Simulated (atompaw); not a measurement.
# Niobium: generating and testing a PAW (atompaw) potential

Aim: build the potential from the settings below, then test how well it stands in for the atom: scattering, ghost states and the plane-wave cutoff that it needs.

Program: atompaw 4.2.0.5. Reference atom: PBE, scalar-relativistic, spherical and spin-unpolarised. All values are calculated.

## (1) Settings

Typed settings, in words:

- element: niobium (Nb, Z = 41)
- type: PAW
- frozen core: [Kr]
- valence charge: 5
- reference configuration: 4d3 5s2 5p0
- partial waves: 5s (bound): rc 3.00 bohr; 5s channel at 1.05 Ry: rc 3.00 bohr; 5p (bound, empty): rc 3.00 bohr; 5p channel at 0.25 Ry: rc 3.00 bohr; 4d (bound): rc 3.00 bohr; 4d channel at 2.35 Ry: rc 1.45 bohr
- local potential: troulliermartins scheme with l = 3 at 0 Ry, radius 2.05 bohr
- core correction: smooth core density matched at 2.90 bohr
- augmentation charge: sinc compensation charge, radius 2.20 bohr; PAW radius 3.00 bohr; waves and projectors: custom polynom vanderbiltortho

The outer shells as boxes (Hund's rule for the drawing; the calculation is spin-unpolarised):

```
[Kr] core
4d [↑ ][↑ ][↑ ][  ][  ]
5s [↑↓]
5p [  ][  ][  ]
```

## (2) Generating the potential

Nb.input reads:

```
Nb 41
GGA-PBE scalarrelativistic loggrid 1500 logderivrange -2 5 176
5 5 4 0 0 0
5 1 0
4 2 3
0 0 0
c
c
c
c
v
c
c
c
v
c
v
2
3.00 2.20 2.05 2.90
y
1.05
n
y
0.25
n
y
2.35
n
custom polynom vanderbiltortho sinc
3 0 troulliermartins
3.00
3.00
3.00
3.00
3.00
1.45
PWSCFOUT
UPFDX 0.0125d0 UPFXMIN -7.d0 UPFZMESH 41.d0
END
```

Run with:

```bash
$ atompaw < Nb.input > Nb.log
```

What the program wrote to the file Nb (summary file):

```text
 Completed calculations for Nb (AE)

 Exchange-correlation type: GGA, Perdew-Burke-Ernzerhof

 Radial integration grid is logarithmic 
 r0 =   2.0915511E-04 h =   8.5753594E-03   n =      1500 rmax =   8.0000000E+01

 Scalar relativistic calculation

 AEatom converged in  30 iterations
   nz     =  41.00
   delta  =       2.953227296132E-16

 All Electron Orbital energies:         
  n  l      occupancy      energy
  1  0      2.0000000E+00 -1.3825868E+03
  2  0      2.0000000E+00 -1.9355885E+02
  3  0      2.0000000E+00 -3.2454365E+01
  4  0      2.0000000E+00 -4.4709263E+00
  5  0      2.0000000E+00 -3.4424995E-01
  2  1      6.0000000E+00 -1.7284810E+02
  3  1      6.0000000E+00 -2.5684376E+01
  4  1      6.0000000E+00 -2.7059437E+00
  5  1      0.0000000E+00 -1.0729687E-01
  3  2      1.0000000E+01 -1.4620210E+01
  4  2      3.0000000E+00 -3.4068203E-01

 Total energy
   Total                    :    -7639.26221387213991

 ---
 Completed calculations for Nb (SC)

 Exchange-correlation type: GGA, Perdew-Burke-Ernzerhof

 Radial integration grid is logarithmic 
 r0 =   2.0915511E-04 h =   8.5753594E-03   n =      1500 rmax =   8.0000000E+01

 Scalar relativistic calculation

 SCatom converged in   2 iterations
   nz     =  41.00
   delta  =       4.800306102945E-17

 Valence Electron Orbital energies:         
  n  l      occupancy      energy
   5  0      2.0000000E+00 -3.4424995E-01
   5  1      0.0000000E+00 -1.0729687E-01
   4  2      3.0000000E+00 -3.4068203E-01

 Total energy
   Total                    :    -7639.26221387846999
   Valence                  :     -242.61453531810992

 PAW parameters: 
       lmax =            2
         rc =    3.0227674302038152     
        irc =         1118
   rc_shape =    2.2008830050382153     
    rc_vloc =    2.0549448743785277     
    rc_core =    2.9208332270780435     
   Vloc: Norm-conserving Troullier-Martins with l= 3;e=   0.0000E+00
   Projector type: polynomial pseudization + Vanderbilt ortho.
   Sinc^2 compensation charge shape zeroed at   2.2009E+00

 Number of basis functions     6
 No.   n  nodes  l      Energy         Cp coeff         Occ
  1    5    4    0   -0.3442500E+00  0.3871602E+02  0.2000000E+01
  2  999    5    0    0.1050000E+01  0.1716958E+00  0.0000000E+00
  3    5    3    1   -0.1072969E+00  0.1512947E+04  0.0000000E+00
  4  999    4    1    0.2500000E+00  0.1672414E+03  0.0000000E+00
  5    4    1    2   -0.3406820E+00 -0.3242743E+01  0.3000000E+01
  6  999    2    2    0.2350000E+01  0.5421067E+00  0.0000000E+00

 Eigenvalues of overlap operator (in the basis of projectors):
    1        2.25405759E-03
    2        1.19295002E+00
    3        2.25241162E+00
    4        8.03484240E+01
    5        2.31423368E+02
    6        6.05581065E+04

 Orbital leakage outside PAW augmentation regions
   orb  is_core?  %out_of_sphere
   1 0    T           0.00
   2 0    T          -0.00
   3 0    T           0.00
   4 0    T           0.07
   5 0    F          62.39
   2 1    T          -0.00
   3 1    T           0.00
   4 1    T           0.41
   5 1    F          86.28
   3 2    T           0.00
   4 2    F          14.69

 Summary of PAW energies
   Total valence energy     :   -242.61451772478324
   Smooth energy            :      7.07062980533769
   One center               :   -249.68514753012093
   Smooth kinetic           :      3.61606240697478
   Vloc energy              :     -0.83468570306360
   Smooth exch-corr         :     -2.00373591182380
   One-center xc            :   -235.09739110388810
```

Run time: 2.2 s. Hardware: 1 thread of Intel Xeon 6975P-C, shared host.

Partial waves on a coarse radial grid (AE all-electron, PS pseudo):

| r (bohr) | 5p AE | 5p PS | 4d AE | 4d PS |
| --- | --- | --- | --- | --- |
| 0.115 | -0.0574 | -0.0001 | -0.1451 | 0.0004 |
| 0.231 | 0.0766 | -0.0003 | -0.3198 | 0.0029 |
| 0.346 | 0.1137 | -0.0005 | -0.2997 | 0.0097 |
| 0.462 | 0.0535 | -0.0004 | -0.1500 | 0.0224 |
| 0.577 | -0.0368 | 0.0004 | 0.0421 | 0.0422 |
| 0.692 | -0.1168 | 0.0022 | 0.2288 | 0.0697 |
| 0.808 | -0.1707 | 0.0056 | 0.3902 | 0.1054 |
| 0.923 | -0.1952 | 0.0108 | 0.5167 | 0.1480 |
| 1.038 | -0.1945 | 0.0185 | 0.6096 | 0.1965 |
| 1.154 | -0.1737 | 0.0290 | 0.6729 | 0.2497 |
| 1.269 | -0.1390 | 0.0424 | 0.7104 | 0.3045 |
| 1.385 | -0.0949 | 0.0591 | 0.7280 | 0.3594 |
| 1.500 | -0.0463 | 0.0788 | 0.7303 | 0.4108 |
| 1.615 | 0.0044 | 0.1016 | 0.7215 | 0.4569 |
| 1.731 | 0.0554 | 0.1274 | 0.7045 | 0.4960 |
| 1.846 | 0.1045 | 0.1554 | 0.6822 | 0.5256 |
| 1.962 | 0.1514 | 0.1854 | 0.6561 | 0.5454 |
| 2.077 | 0.1950 | 0.2163 | 0.6281 | 0.5547 |
| 2.192 | 0.2353 | 0.2476 | 0.5991 | 0.5542 |
| 2.308 | 0.2724 | 0.2788 | 0.5696 | 0.5449 |
| 2.423 | 0.3058 | 0.3088 | 0.5405 | 0.5286 |
| 2.538 | 0.3359 | 0.3370 | 0.5120 | 0.5073 |
| 2.654 | 0.3628 | 0.3631 | 0.4840 | 0.4827 |
| 2.769 | 0.3865 | 0.3865 | 0.4573 | 0.4571 |
| 2.885 | 0.4073 | 0.4073 | 0.4314 | 0.4314 |
| 3.000 | 0.4250 | 0.4250 | 0.4068 | 0.4068 |

## (3) Does it scatter like the atom?

Taken from the files of the generation run. The phase is arctan(r·u′/u) with u = r·R, unwrapped, with energies in Ry. A pole is an energy at which the radial function vanishes at the test radius. The pseudo phase is shifted by a multiple of π to meet the all-electron one at the reference energy. Levels narrower than the energy grid can be missing from the poles. The last column is the largest difference on the grid between −1 and +1 Ry.

```tsv
channel	radius (bohr)	reference (Ry)	poles AE	poles PS	energies with phases within 0.05 rad (Ry)	largest difference near zero (rad)
s	3.02	-0.34	1.43	1.43	below 3.5	0.000
p	3.02	-0.11	2.41	2.38	below 4.0	0.000
d	3.02	-0.34	-0.03, 4.28	-0.03, 4.40	the whole range	0.006
```

Phases (rad) along the scan:

| E (Ry) | d AE | d PS | s AE | s PS |
| --- | --- | --- | --- | --- |
| -2.00 | 1.324 | 1.326 | 1.273 | 1.272 |
| -1.52 | 1.276 | 1.278 | 1.197 | 1.197 |
| -1.04 | 1.172 | 1.175 | 1.037 | 1.037 |
| -0.56 | 0.530 | 0.534 | 0.528 | 0.527 |
| -0.08 | -1.534 | -1.533 | -0.788 | -0.788 |
| 0.40 | -1.761 | -1.758 | -1.308 | -1.308 |
| 0.88 | -1.922 | -1.916 | -1.475 | -1.475 |
| 1.36 | -2.233 | -2.223 | -1.561 | -1.561 |
| 1.84 | -3.274 | -3.264 | -1.622 | -1.622 |
| 2.32 | -4.215 | -4.215 | -1.676 | -1.677 |
| 2.80 | -4.482 | -4.481 | -1.736 | -1.743 |
| 3.28 | -4.596 | -4.592 | -1.824 | -1.849 |
| 3.76 | -4.662 | -4.656 | -1.995 | -2.126 |
| 4.24 | -4.709 | -4.700 | -2.527 | -3.483 |
| 4.72 | -4.749 | -4.736 | -3.836 | -4.382 |

## (4) Plane-wave convergence, by spherical Bessel functions

A separate test, outside the generator: the pseudo-atom's Hamiltonian at the reference potential is diagonalised in spherical Bessel functions j_l(qr) that vanish at 20 bohr, with q² up to the cutoff.

All-electron valence levels (Ry): 5s -0.3442, 5p -0.1073, 4d -0.3407. The lowest levels of each channel (Ry) by cutoff; the last column sums, over occupied levels, occupation times the distance from the level at 400 Ry. A positive value is a state of the box, at any cutoff.

| cutoff (Ry) | s #1 | s #2 | p #1 | p #2 | d #1 | f #1 | Σ f·Δε (mRy) |
| --- | --- | --- | --- | --- | --- | --- | --- |
| 8 | -27.3335 | -0.3441 | -2.3346 | -0.1072 | -0.3358 | 0.1042 | 14.8 |
| 10 | -32.1933 | -0.3442 | -2.6821 | -0.1072 | -0.3398 | 0.1042 | 2.6 |
| 12 | -33.3262 | -0.3442 | -2.8313 | -0.1072 | -0.3401 | 0.1042 | 1.8 |
| 18 | -33.5483 | -0.3443 | -2.9638 | -0.1073 | -0.3406 | 0.1042 | 0.2 |
| 21 | -33.8660 | -0.3443 | -2.9858 | -0.1073 | -0.3406 | 0.1042 | 0.1 |
| 25 | -34.3866 | -0.3443 | -3.0036 | -0.1073 | -0.3406 | 0.1042 | 0.1 |
| 400 | -35.7133 | -0.3443 | -3.0125 | -0.1073 | -0.3407 | 0.1042 | 0.0 |

The sum stays within 10 mRy from 10 Ry and within 1 mRy from 18 Ry. The sum leaves out empty levels, which can need more. Ghost test: ghost states, bound below the all-electron valence or empty levels of the same l: s at -485.9 eV, p at -41.0 eV.

## (5) Outcome

| quantity | value |
| --- | --- |
| cutoffs for 10 and 1 mRy, occupied levels | 10 Ry and 18 Ry |
| bound ghosts | s at -485.90 eV, p at -40.99 eV |
| largest phase difference near zero energy, channels read | 0.006 rad |
| lowest eigenvalue of the overlap (Bessel basis) | 0.025 (s) |
| share of valence orbitals outside the PAW sphere | 5s 62 %, 5p 86 %, 4d 15 % |
| UPF file | written |

In words: It has a bound ghost (s, p), which would be filled ahead of the true valence states and rules the file out. By its cutoff, 10 Ry for the looser tolerance, it is soft. The slowest level is 4d: taken alone it needs 10 Ry to come within 1 mRy, against 6 Ry or less for 5s. Near zero energy the phases of the channels with partial waves agree within 0.006 rad.
